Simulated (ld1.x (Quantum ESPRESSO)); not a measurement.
# A TM semilocal potential for neodymium, from input to tests

Task: generate the file, and judge it by its errors in other configurations, its logarithmic derivatives, its ghosts and its cutoff.

Method: ld1.x (Quantum ESPRESSO) 7.5, PBE, scalar-relativistic.

**1. The atom and the settings**

Typed settings, in words:

* element: neodymium (Nd, Z = 60)
* type: norm-conserving Troullier–Martins (semilocal form)
* frozen core: [Kr] 4d10
* valence charge: 14
* reference configuration: 4f4 5s2 5p6 5d0 6s2 6p0
* partial waves: 5s (bound): rc 2.30 bohr; 5p (bound): rc 1.85 bohr; 4f (bound): rc 0.80 bohr; 5d (bound, empty): rc 4.10 bohr
* occupied shells without a wave: 6s
* local potential: the d channel
* core correction: Bessel-smoothed model core inside 0.45 bohr

**2. The generation run**

Nd.in

```
 &input
   title='Nd', zed=60., rel=1, dft='PBE', iswitch=3,
   config='[Xe] 4f4 5d0 6s2 6p0',
   nld=4, rlderiv=4.45, eminld=-5.0, emaxld=5.0, deld=0.02
 /
 &inputp
   pseudotype=1, tm=.true., lloc=2,
   nlcc=.true., new_core_ps=.true., rcore=0.45,
   file_pseudopw='Nd.pp', file_wfcaegen='ae.wfc', file_wfcncgen='nc.wfc'
 /
4
5S  1  0   2.00   0.00  2.30  2.30  0.0
5P  2  1   6.00   0.00  1.85  1.85  0.0
4F  4  3   4.00   0.00  0.80  0.80  0.0
5D  3  2   0.00   0.00  4.10  4.10  0.0
 &test
   configts(1)='4f4 5s2 5p6 5d0 6s2 6p0'
 /
```

Command:

```sh
ld1.x < Nd.in > Nd.out
```

Output in Nd.out (without the banner and most projector matrices):

```text
     Program LD1 v.7.5
     --------------------------- All-electron run ----------------------------

     Nd
     scalar relativistic calculation

     atomic number is 60.00
     dft =PBE   lsd =0 sic =0 latt =0  beta=0.20 tr2=1.0E-14
     Exchange-correlation= PBE
                           (   1   4   3   4   0   0   0)
     mesh =1257 r(mesh) = 100.04854 a.u. xmin = -7.00 dx = 0.01250
     1 Ry =  13.60569312 eV, c = 137.03599908

     n l     nl                  e(Ry)          e(Ha)          e(eV)
     1 0     1S 1( 2.00)     -3190.1189     -1595.0594    -43403.7785
     2 0     2S 1( 2.00)      -515.9784      -257.9892     -7020.2431
     2 1     2P 1( 6.00)      -461.2298      -230.6149     -6275.3515
     3 0     3S 1( 2.00)      -111.9436       -55.9718     -1523.0700
     3 1     3P 1( 6.00)       -94.6801       -47.3401     -1288.1884
     4 0     4S 1( 2.00)       -22.2614       -11.1307      -302.8824
     4 1     4P 1( 6.00)       -16.6084        -8.3042      -225.9694
     3 2     3D 1(10.00)       -70.7413       -35.3706      -962.4844
     5 0     5S 1( 2.00)        -2.9740        -1.4870       -40.4628
     5 1     5P 1( 6.00)        -1.6235        -0.8117       -22.0885
     4 2     4D 1(10.00)        -8.5754        -4.2877      -116.6739
     4 3     4F 1( 4.00)        -0.1287        -0.0644        -1.7511
     5 2     5D 1( 0.00)        -0.1409        -0.0705        -1.9173
     6 0     6S 1( 2.00)        -0.2574        -0.1287        -3.5017
     6 1     6P 1( 0.00)        -0.0905        -0.0453        -1.2318

     final scf error:  2.0E-15 reached in  33 iterations

     Etot =  -19247.976099 Ry,   -9623.988049 Ha, -261882.056035 eV

     Ekin =   20487.125564 Ry,   10243.562782 Ha,  278741.543393 eV
     Encl =  -46749.361189 Ry,  -23374.680594 Ha, -636057.462031 eV
     Eh   =    7458.516287 Ry,    3729.258143 Ha,  101478.283748 eV
     Exc  =    -444.256760 Ry,    -222.128380 Ha,   -6044.421145 eV

     normalization and overlap integrals

     s(1S/1S) =  1.000000  <r> =   0.0236  <r2> =    0.0008  r(max) =   0.0151
     s(2S/2S) =  1.000000  <r> =   0.1010  <r2> =    0.0120  r(max) =   0.0857
     s(2P/2P) =  1.000000  <r> =   0.0888  <r2> =    0.0096  r(max) =   0.0693
     s(3S/3S) =  1.000000  <r> =   0.2663  <r2> =    0.0810  r(max) =   0.2449
     s(3P/3P) =  1.000000  <r> =   0.2645  <r2> =    0.0811  r(max) =   0.2389
     s(4S/4S) =  1.000000  <r> =   0.6073  <r2> =    0.4161  r(max) =   0.5659
     s(4P/4P) =  1.000000  <r> =   0.6431  <r2> =    0.4703  r(max) =   0.5875
     s(3D/3D) =  1.000000  <r> =   0.2417  <r2> =    0.0688  r(max) =   0.1956
     s(5S/5S) =  1.000000  <r> =   1.4729  <r2> =    2.4409  r(max) =   1.3240
     s(5P/5P) =  1.000000  <r> =   1.7289  <r2> =    3.3995  r(max) =   1.5003
     s(4D/4D) =  1.000000  <r> =   0.7070  <r2> =    0.5802  r(max) =   0.6176
     s(4F/4F) =  1.000001  <r> =   1.1296  <r2> =    1.8440  r(max) =   0.6657
     s(5D/5D) =  1.000000  <r> =   3.3226  <r2> =   13.7749  r(max) =   2.2382
     s(6S/6S) =  1.000000  <r> =   4.4360  <r2> =   22.3352  r(max) =   3.7835
     s(6P/6P) =  1.000000  <r> =   6.1391  <r2> =   43.2793  r(max) =   5.0438

     ------------------------ End of All-electron run ------------------------

     --------------------- Generating NC pseudopotential ---------------------

      Generating local pot.: lloc=2, matching radius rcloc =   4.1000

      Computing core charge for nlcc:

       r > 0.45 : true rho core
      Core charge pseudized with two Bessel functions
      Integrated core pseudo-charge :  27.42

      Wfc   5S  rcut= 2.295  Using Troullier-Martins method

      Wfc   5P  rcut= 1.832  Using Troullier-Martins method

      Wfc   4F  rcut= 0.803  Using Troullier-Martins method

     ------------------- End of pseudopotential generation -------------------

     [... the all-electron block is printed once more ...]


     Computing logarithmic derivative in   4.42347

       Warning: n=3, l=1 expected 1 nodes, found 0
       Setting wfc to zero for this iteration
       (This warning will only be printed once per wavefunction)

     Computing logarithmic derivative in   4.42347
     Computing the partial wave expansion
     R is outside the sphere for l=    0 j= 0.00
     R is outside the sphere for l=    1 j= 0.00
       no projector for channel:   2
     R is outside the sphere for l=    3 j= 0.00

     ---------------------- Testing the pseudopotential ----------------------

     Nd
     scalar relativistic calculation

     atomic number is 60.00   valence charge is 14.00
     dft =PBE   lsd =0 sic =0 latt =0  beta=0.20 tr2=1.0E-14
     mesh =1257 r(mesh) = 100.04854 xmin = -7.00 dx = 0.01250

     n l     nl             e AE (Ry)        e PS (Ry)    De AE-PS (Ry)
     4 3     4F   1( 4.00)       -0.12871       -0.12817       -0.00054
     1 0     5S   1( 2.00)       -2.97396       -2.97396       -0.00000
     2 1     5P   1( 6.00)       -1.62347       -1.62348        0.00001
     3 2     5D   1( 0.00)       -0.14092       -0.14092       -0.00000
     2 0     6S   1( 2.00)       -0.25737       -0.30907        0.05170  !
     3 1     6P   1( 0.00)       -0.09054       -0.09054        0.00000

     eps = 5.8E-15  iter = 25

     Etot =  -19247.976099 Ry,   -9623.988049 Ha, -261882.056035 eV
     Etotps =  -205.138981 Ry,    -102.569491 Ha,   -2791.058023 eV

     Ekin =     118.433495 Ry,      59.216747 Ha,    1611.369786 eV
     Encl =    -226.526759 Ry,    -113.263379 Ha,   -3082.053565 eV
     Ehrt =     103.125636 Ry,      51.562818 Ha,    1403.095753 eV
     Ecxc =    -109.432254 Ry,     -54.716127 Ha,   -1488.901672 eV
     (Ecc =     -87.742764 Ry,     -43.871382 Ha,   -1193.801123 eV)
     Epseu=     -90.739098 Ry,     -45.369549 Ha,   -1234.568325 eV

     ---------------------- End of pseudopotential test ----------------------
```

Run time: 2.4 s. Hardware: 1 thread, shared host. This counts the later configuration tests of the new file too.

Partial waves on a coarse radial grid (AE all-electron, PS pseudo):

```csv
r (bohr),5p AE,5p PS
0.205,0.2908,0.0246
0.410,-0.3475,0.0996
0.615,-0.3435,0.2279
0.820,0.1195,0.4067
1.025,0.5407,0.6111
1.230,0.7864,0.7856
1.435,0.8765,0.8727
1.640,0.8627,0.8625
1.845,0.7907,0.7907
2.050,0.6929,0.6929
2.255,0.5893,0.5893
2.460,0.4909,0.4909
2.665,0.4030,0.4030
2.870,0.3273,0.3273
3.075,0.2639,0.2639
3.280,0.2115,0.2115
3.485,0.1688,0.1688
3.690,0.1343,0.1343
3.895,0.1066,0.1066
4.100,0.0844,0.0844
4.305,0.0667,0.0667
4.510,0.0525,0.0525
4.715,0.0413,0.0413
4.920,0.0324,0.0324
5.125,0.0254,0.0254
5.330,0.0199,0.0199
```

**3. Transferability test**

Nd.test.in

```
 &input
   title='Nd', zed=60., rel=1, dft='PBE', iswitch=2,
   config='[Xe] 4f4 5d0 6s2 6p0'
 /
 &test
   file_pseudo='Nd.pp', nconf=8,
   configts(1)='4f4 5s2 5p6 5d0 6s2 6p0',
   configts(2)='4f4 5s2 5p6 5d0 6s1 6p0',
   configts(3)='4f4 5s2 5p6 5d0 6s0 6p0',
   configts(4)='4f3 5s2 5p6 5d0 6s0 6p0',
   configts(5)='4f4 5s2 5p6 5d1 6s1 6p0',
   configts(6)='4f4 5s2 5p6 5d0 6s0 6p2',
   configts(7)='4f4 5s2 5p6 5d0 6s1.5 6p0',
   configts(8)='4f4 5s2 5p6 5d1 6s0 6p0'
 /
```

Command:

```sh
ld1.x < Nd.test.in > Nd.test.out
```

Nd.test.out, the pseudopotential blocks, each with the warnings that came before it:

```text
     Warning: n=3, l=1 expected 1 nodes, found 0
     ---------------------- Testing the pseudopotential ----------------------

     Nd
     scalar relativistic calculation

     atomic number is 60.00   valence charge is 14.00
     dft =PBE   lsd =0 sic =0 latt =0  beta=0.20 tr2=1.0E-14
     mesh =1257 r(mesh) = 100.04854 xmin = -7.00 dx = 0.01250

     n l     nl             e AE (Ry)        e PS (Ry)    De AE-PS (Ry)
     4 3     4F   1( 4.00)       -0.12871       -0.12817       -0.00054
     1 0     5S   1( 2.00)       -2.97396       -2.97396       -0.00000
     2 1     5P   1( 6.00)       -1.62347       -1.62348        0.00001
     3 2     5D   1( 0.00)       -0.14092       -0.14092        0.00000
     2 0     6S   1( 2.00)       -0.25737       -0.30907        0.05170  !
     3 1     6P   1( 0.00)       -0.09054       -0.09054        0.00000

     eps = 8.1E-15  iter = 22

     Etot =  -19247.976099 Ry,   -9623.988049 Ha, -261882.056035 eV
     Etotps =  -205.138986 Ry,    -102.569493 Ha,   -2791.058088 eV

     Ekin =     118.433486 Ry,      59.216743 Ha,    1611.369660 eV
     Encl =    -226.526761 Ry,    -113.263381 Ha,   -3082.053597 eV
     Ehrt =     103.125637 Ry,      51.562819 Ha,    1403.095776 eV
     Ecxc =    -109.432254 Ry,     -54.716127 Ha,   -1488.901671 eV
     (Ecc =     -87.742764 Ry,     -43.871382 Ha,   -1193.801123 eV)
     Epseu=     -90.739093 Ry,     -45.369547 Ha,   -1234.568255 eV

     ---------------------- End of pseudopotential test ----------------------

     ---------------------- Testing the pseudopotential ----------------------

     Nd
     [...]
     n l     nl             e AE (Ry)        e PS (Ry)    De AE-PS (Ry)
     4 3     4F   1( 4.00)       -0.56207       -0.62077        0.05869  !
     1 0     5S   1( 2.00)       -3.41257       -3.46733        0.05476  !
     2 1     5P   1( 6.00)       -2.06109       -2.11279        0.05170  !
     3 2     5D   1( 0.00)       -0.53759       -0.58065        0.04306  !
     2 0     6S   1( 1.00)       -0.60255       -0.71578        0.11322  !
     3 1     6P   1( 0.00)       -0.38499       -0.38499        0.00000

     eps = 7.9E-15  iter = 17

     Etot =  -19247.549946 Ry,   -9623.774973 Ha, -261876.257939 eV
     Etotps =  -204.631629 Ry,    -102.315815 Ha,   -2784.155149 eV
     dEtot_ae =       0.426152 Ry
     dEtot_ps =       0.507357 Ry,   Delta E=      -0.081204 Ry

     [...]
     ---------------------- End of pseudopotential test ----------------------

     ---------------------- Testing the pseudopotential ----------------------

     Nd
     [...]
     n l     nl             e AE (Ry)        e PS (Ry)    De AE-PS (Ry)
     4 3     4F   1( 4.00)       -1.07123       -1.20634        0.13512  !
     1 0     5S   1( 2.00)       -3.92700       -4.04732        0.12032  !
     2 1     5P   1( 6.00)       -2.57111       -2.68256        0.11145  !
     3 2     5D   1( 0.00)       -0.99726       -1.08913        0.09187  !
     2 0     6S   1( 0.00)       -0.98448       -1.17683        0.19236  !
     3 1     6P   1( 0.00)       -0.70745       -0.21223       -0.49521  !

     eps = 7.1E-15  iter = 20

     Etot =  -19246.757139 Ry,   -9623.378569 Ha, -261865.471244 eV
     Etotps =  -203.689477 Ry,    -101.844738 Ha,   -2771.336514 eV
     dEtot_ae =       1.218960 Ry
     dEtot_ps =       1.449509 Ry,   Delta E=      -0.230549 Ry

     [...]
     ---------------------- End of pseudopotential test ----------------------

     ---------------------- Testing the pseudopotential ----------------------

     Nd
     [...]
     n l     nl             e AE (Ry)        e PS (Ry)    De AE-PS (Ry)
     4 3     4F   1( 3.00)       -2.26253       -2.43750        0.17497  !
     1 0     5S   1( 2.00)       -4.95712       -5.11098        0.15386  !
     2 1     5P   1( 6.00)       -3.53154       -3.64444        0.11290  !
     3 2     5D   1( 0.00)       -1.77290       -1.85132        0.07842  !
     2 0     6S   1( 0.00)       -1.56798       -1.87894        0.31096  !
     3 1     6P   1( 0.00)       -1.21126       -0.36338       -0.84789  !

     eps = 6.4E-15  iter = 15

     Etot =  -19245.107187 Ry,   -9622.553593 Ha, -261843.022501 eV
     Etotps =  -201.887668 Ry,    -100.943834 Ha,   -2746.821653 eV
     dEtot_ae =       2.868912 Ry
     dEtot_ps =       3.251318 Ry,   Delta E=      -0.382406 Ry

     [...]
     ---------------------- End of pseudopotential test ----------------------

     ---------------------- Testing the pseudopotential ----------------------

     Nd
     [...]
     n l     nl             e AE (Ry)        e PS (Ry)    De AE-PS (Ry)
     4 3     4F   1( 4.00)       -0.05019       -0.09418        0.04399  !
     1 0     5S   1( 2.00)       -2.88748       -2.92466        0.03719  !
     2 1     5P   1( 6.00)       -1.54264       -1.57254        0.02990  !
     3 2     5D   1( 1.00)       -0.09422       -0.11259        0.01837  !
     2 0     6S   1( 1.00)       -0.22720       -0.29072        0.06352  !
     3 1     6P   1( 0.00)       -0.07612       -0.07612        0.00000

     eps = 9.9E-15  iter = 30

     Etot =  -19247.850668 Ry,   -9623.925334 Ha, -261880.349468 eV
     Etotps =  -204.965487 Ry,    -102.482744 Ha,   -2788.697520 eV
     dEtot_ae =       0.125430 Ry
     dEtot_ps =       0.173499 Ry,   Delta E=      -0.048068 Ry

     [...]
     ---------------------- End of pseudopotential test ----------------------

     BEWARE! Errors in PS-KS equations
     ---------------------- Testing the pseudopotential ----------------------

     Nd
     [...]
     n l     nl             e AE (Ry)        e PS (Ry)    De AE-PS (Ry)
     4 3     4F   1( 4.00)       -0.29599       -1.20634        0.91035  !
     1 0     5S   1( 2.00)       -3.14834       -4.04732        0.89898  !
     2 1     5P   1( 6.00)       -1.79535       -2.68256        0.88721  !
     3 2     5D   1( 0.00)       -0.26891       -0.25215       -0.01677  !
     2 0     6S   1( 0.00)       -0.34713       -0.29403       -0.05309  !
     3 1     6P   1( 2.00)       -0.16395       -0.04919       -0.11477  !

     eps = 9.5E-15  iter = 30

     Etot =  -19247.625972 Ry,   -9623.812986 Ha, -261877.292326 eV
     Etotps =  -203.787845 Ry,    -101.893923 Ha,   -2772.674882 eV
     dEtot_ae =       0.350126 Ry
     dEtot_ps =       1.351141 Ry,   Delta E=      -1.001015 Ry

     [...]
     ---------------------- End of pseudopotential test ----------------------

     ---------------------- Testing the pseudopotential ----------------------

     Nd
     [...]
     n l     nl             e AE (Ry)        e PS (Ry)    De AE-PS (Ry)
     4 3     4F   1( 4.00)       -0.33488       -0.36202        0.02714  !
     1 0     5S   1( 2.00)       -3.18268       -3.20880        0.02611  !
     2 1     5P   1( 6.00)       -1.83202       -1.85696        0.02494  !
     3 2     5D   1( 0.00)       -0.33034       -0.35098        0.02064  !
     2 0     6S   1( 1.50)       -0.42454       -0.50483        0.08029  !
     3 1     6P   1( 0.00)       -0.23197       -0.23197        0.00000

     eps = 7.5E-15  iter = 19

     Etot =  -19247.806210 Ry,   -9623.903105 Ha, -261879.744587 eV
     Etotps =  -204.936192 Ry,    -102.468096 Ha,   -2788.298945 eV
     dEtot_ae =       0.169888 Ry
     dEtot_ps =       0.202793 Ry,   Delta E=      -0.032905 Ry

     [...]
     ---------------------- End of pseudopotential test ----------------------

     ---------------------- Testing the pseudopotential ----------------------

     Nd
     [...]
     n l     nl             e AE (Ry)        e PS (Ry)    De AE-PS (Ry)
     4 3     4F   1( 4.00)       -0.43458       -0.55804        0.12346  !
     1 0     5S   1( 2.00)       -3.27773       -3.38638        0.10865  !
     2 1     5P   1( 6.00)       -1.93466       -2.03076        0.09611  !
     3 2     5D   1( 1.00)       -0.45042       -0.52471        0.07430  !
     2 0     6S   1( 0.00)       -0.54293       -0.24062       -0.30230  !
     3 1     6P   1( 0.00)       -0.34061       -0.34061        0.00000

     eps = 6.4E-15  iter = 16

     Etot =  -19247.470955 Ry,   -9623.735477 Ha, -261875.183202 eV
     Etotps =  -204.487877 Ry,    -102.243938 Ha,   -2782.199298 eV
     dEtot_ae =       0.505144 Ry
     dEtot_ps =       0.651109 Ry,   Delta E=      -0.145965 Ry

     [...]
     ---------------------- End of pseudopotential test ----------------------
```

1 test gave no usable energy difference (4f4 5s2 5p6 5d0 6s0 6p2).

Excitation and ionisation energies from 4f4 5s2 5p6 5d0 6s2 6p0, with the error of the potential.

```csv
valence configuration,charge,ΔE all-electron (eV),error AE − PS (meV)
4f4 5s2 5p6 5d0 6s1 6p0,+1,5.798,-1105
4f4 5s2 5p6 5d0 6s0 6p0,+2,16.585,-3137
4f3 5s2 5p6 5d0 6s0 6p0,+3,39.034,-5203
4f4 5s2 5p6 5d1 6s1 6p0,0,1.707,-654
4f4 5s2 5p6 5d0 6s1.5 6p0,+0.5,2.311,-448
4f4 5s2 5p6 5d1 6s0 6p0,+1,6.873,-1986
```

**4. Does it scatter like the atom?**

Taken from the files of the generation run. The phase is arctan(r·u′/u) with u = r·R, unwrapped, with energies in Ry. A pole is an energy at which the radial function vanishes at the test radius. The pseudo phase is shifted by a multiple of π to meet the all-electron one at the reference energy. Levels narrower than the energy grid can be missing from the poles. n/a: a narrow level or a reset projector energy made the automatic matching unsafe. The last column is the largest difference on the grid between −1 and +1 Ry.

```tsv
channel	radius (bohr)	reference (Ry)	poles AE	poles PS	window around the reference with phases within 0.05 rad (Ry)	largest difference near zero (rad)
s	4.42	-2.97	0.36, 3.43	0.12, 2.45	below -0.7	0.609
p	4.42	-1.62	-1.61, 0.96, 4.23	-1.61, 0.94, 4.08	below 2.0	0.014
d	4.42	-0.14	0.04, 2.14	0.04, 2.27	below 0.6	0.368
f	4.42	-0.13	1.54, 4.02	1.54, 4.02	n/a	n/a
```

Phases (rad) along the scan:

```csv
E (Ry),s AE,s PS,f AE,f PS
-5.00,1.465,1.465,1.472,1.472
-4.48,1.458,1.458,1.467,1.467
-3.96,1.450,1.450,1.461,1.461
-3.44,1.440,1.440,1.453,1.453
-2.92,1.432,1.432,1.444,1.444
-2.40,1.409,1.409,1.433,1.433
-1.88,1.381,1.381,1.417,1.417
-1.36,1.331,1.329,1.395,1.395
-0.84,1.200,1.187,1.359,1.359
-0.32,-0.098,-0.708,1.280,1.280
0.20,-1.499,-1.609,-2.004,-2.004
0.72,-1.678,-1.852,-3.526,-3.524
1.24,-1.885,-3.648,-4.593,-4.593
1.76,-3.494,-4.555,-4.780,-4.779
2.28,-4.498,-4.686,-5.026,-5.024
2.80,-4.638,-4.762,-7.304,-7.295
3.32,-4.702,-4.858,-7.738,-7.736
3.84,-4.749,-5.255,-7.832,-7.831
4.36,-4.803,-7.519,-7.894,-7.893
4.88,-4.906,-7.746,-7.970,-7.968
```

**5. Cutoff and ghost test in a Bessel basis**

This step uses the generator's waves and projectors in a separate script. Basis: spherical Bessel functions vanishing at 20 bohr, q² up to the cutoff; potential fixed at the reference.

Even at 400 Ry an occupied level stays 16 mRy from its reference, so no cutoffs are read. The ghost test is not conclusive.

**6. What came out**

| quantity | value |
| --- | --- |
| cutoffs | not determined |
| bound ghosts | not determined |
| largest miss of a reference level | 703 meV (6s) |
| largest test error (AE − PS) | -5203 meV, for 4f3 5s2 5p6 5d0 6s0 6p0 (1 test unsolved) |
| largest phase difference near zero energy, channels read | 0.609 rad |

What this shows: Already in the reference configuration the 6s level is off by 703 meV; it has no partial wave or projector of its own. By total energies transferability is poor: the largest error is 5203 meV on 39.0 eV, for 4f3 5s2 5p6 5d0 6s0 6p0. Of the tests 1 gave no usable energy difference, which is a warning in itself. Even at 400 Ry an occupied level stays 16 mRy from its reference, so no cutoffs are read. Ghosts could not be judged. Of the channels read, s scatters worst near zero energy, by up to 0.61 rad.
